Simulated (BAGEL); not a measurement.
**CHBrF (SMILES F[CH]Br) at UHF/3-21G (density fitting with qzvpp-jkfit)**

Aim: the electronic atomisation energy of CHBrF at UHF/3-21G (density fitting with qzvpp-jkfit), from 5 runs. 

The calculation is run with BAGEL 1.2.2.

9 further runs of the same task are left out: 9 set aside as unsound or not needed.

### Step 1. Starting point

CHBrF has 4 atoms, charge 0, and is taken as a doublet. As SMILES, `F[CH]Br`. The shape is that of a PBE0-D4/def2-TZVP optimisation.

Bond lengths: F1–C2 1.322 Å, C2–Br3 1.863 Å, C2–H4 1.086 Å. Angles: F1–C2–Br3 115.3°, F1–C2–H4 114.5°, Br3–C2–H4 116.6°.

### Step 2. A single-point energy at UHF/3-21G (density fitting with qzvpp-jkfit)

File calc.json:

```json
{ "bagel" : [

{
  "title" : "molecule",
  "basis" : "3-21g",
  "df_basis" : "qzvpp-jkfit",
  "angstrom" : "true",
  "geometry" : [
    { "atom" : "F", "xyz" : [      -0.273300,      -1.047600,       0.789100 ] },
    { "atom" : "C", "xyz" : [       0.224500,      -0.188500,      -0.084400 ] },
    { "atom" : "Br", "xyz" : [      -1.030200,       0.869300,      -0.965500 ] },
    { "atom" : "H", "xyz" : [       1.134400,       0.306500,       0.240500 ] }
  ]
},

{
  "title" : "uhf",
  "nopen" : 1
},

{
  "title" : "print",
  "file" : "orbitals.molden",
  "orbitals" : "true"
}

]}
```

On the command line:

```console
$ BAGEL_NUM_THREADS=1 BAGEL calc.json > calc.out
```

Log:

```text
* using 1 threads per process

  ===============================================================
  ===============================================================

  *** Geometry ***

  { "atom" : "F", "xyz" : [     -0.516462,     -1.979677,      1.491183 ] },
  { "atom" : "C", "xyz" : [      0.424244,     -0.356213,     -0.159493 ] },
  { "atom" : "Br", "xyz" : [     -1.946796,      1.642739,     -1.824531 ] },
  { "atom" : "H", "xyz" : [      2.143705,      0.579201,      0.454479 ] },

  Number of auxiliary basis functions:      436

  Since a DF basis is specified, we compute 2- and 3-index integrals:
    o Being stored without compression. Storage requirement is 0.006 GB

  Number of basis functions:       42
  Number of electrons      :       51

    * METHOD: MOLECULE                             0.13

  *** Open-shell HF ***

  === Nuclear Repulsion ===
   155.4147239729

      * DIIS with orbital gradients will be used.

  === UHF iteration (3-21g) ===
      0      -2697.02877861          0.04150249           0.05
      1      -2697.08741725          0.02506123           0.05
      2      -2697.10339671          0.01460336           0.05
      3      -2697.11024172          0.00161604           0.05
      4      -2697.11113664          0.00053954           0.05
      5      -2697.11128695          0.00021595           0.05
      6      -2697.11137006          0.00007361           0.05
      7      -2697.11138549          0.00003879           0.05
      8      -2697.11139093          0.00001448           0.05
      9      -2697.11139143          0.00000661           0.05
     10      -2697.11139156          0.00000228           0.05
     11      -2697.11139157          0.00000131           0.05
     12      -2697.11139158          0.00000061           0.05
     13      -2697.11139158          0.00000020           0.05
     14      -2697.11139158          0.00000012           0.05
     15      -2697.11139158          0.00000007           0.05
     16      -2697.11139158          0.00000003           0.05
     17      -2697.11139158          0.00000001           0.05
    * SCF iteration converged.

    * S^2 (UHF) is 0.7612

    * Permanent dipole moment:
           (   -0.518508,    -0.358948,     0.050893) a.u.

    * METHOD: UHF                                  1.06

    * METHOD: PRINT                                0.01

  ===============================================================
```

Run time: 1.3 s. Hardware: 1 thread of Arm Neoverse V1, shared host.

### Step 3. The Br atom at the same level

File input.json:

```json
{ "bagel" : [

{
  "title" : "molecule",
  "basis" : "3-21g",
  "df_basis" : "qzvpp-jkfit",
  "angstrom" : "true",
  "geometry" : [
    { "atom" : "Br", "xyz" : [    0.000000,    0.000000,    0.000000 ] }
  ]
},
{ "title" : "uhf", "nopen" : 1 },
{ "title" : "print", "file" : "orbitals.molden", "orbitals" : "true" }

]}
```

Run the same way, it converges to -2560.03410 Eh (log not shown).

### Step 4. The C atom

File calc.json:

```json
{ "bagel" : [

{
  "title" : "molecule",
  "basis" : "3-21g",
  "df_basis" : "qzvpp-jkfit",
  "angstrom" : "true",
  "geometry" : [
    { "atom" : "C", "xyz" : [       0.000000,       0.000000,       0.000000 ] }
  ]
},

{
  "title" : "uhf",
  "nopen" : 2
},

{
  "title" : "print",
  "file" : "orbitals.molden",
  "orbitals" : "true"
}

]}
```

Run the same way, it converges to -37.48108 Eh (log not shown).

### Step 5. The F atom, same level

File input.json:

```json
{ "bagel" : [

{
  "title" : "molecule",
  "basis" : "3-21g",
  "df_basis" : "qzvpp-jkfit",
  "angstrom" : true,
  "geometry" : [
    { "atom" : "F", "xyz" : [    0.000000,    0.000000,    0.000000 ] }
  ]
},
{
  "title" : "uhf",
  "nopen" : 1
},
{
  "title" : "print",
  "file" : "orbitals.molden",
  "orbitals" : true
}

]}
```

Run the same way, it converges to -98.84494 Eh (log not shown).

### Step 6. The H atom

File calc.json:

```json
{ "bagel": [

{
  "title": "molecule",
  "basis": "3-21g",
  "df_basis": "qzvpp-jkfit",
  "angstrom": "true",
  "geometry": [
    { "atom": "H", "xyz": [    0.000000,    0.000000,    0.000000 ] }
  ]
},
{
  "title": "uhf",
  "nopen": 1
},
{
  "title": "print",
  "file": "orbitals.molden",
  "orbitals": "true"
}

]}
```

Run the same way, it converges to -0.49620 Eh (log not shown).

### Step 7. What came out

Level: UHF/3-21G (density fitting with qzvpp-jkfit).

| quantity | value |
| --- | --- |
| molecule: total energy | -2697.11139 Eh |
| molecule: dipole moment | 1.61 D |
| molecule: ⟨S²⟩ | 0.761 |
| Br atom: total energy | -2560.03410 Eh |
| Br atom: dipole moment | 0.00 D |
| Br atom: ⟨S²⟩ | 0.750 |
| C atom: total energy | -37.48108 Eh |
| C atom: dipole moment | 0.00 D |
| C atom: ⟨S²⟩ | 2.001 |
| F atom: total energy | -98.84494 Eh |
| F atom: dipole moment | 0.00 D |
| F atom: ⟨S²⟩ | 0.750 |
| H atom: total energy | -0.49620 Eh |
| H atom: dipole moment | 0.00 D |
| H atom: ⟨S²⟩ | 0.750 |
| electronic atomisation energy | 6.941 eV |

**Reading.** Taking the molecule apart into free atoms costs 6.94 eV (670 kJ/mol), before zero-point energy and without spin-orbit coupling. Hartree–Fock lacks the correlation of the bonding pairs, which as a rule makes this value much too low; in minimal bases other errors can mask that. The basis has no polarisation functions, which makes bonds too weak.
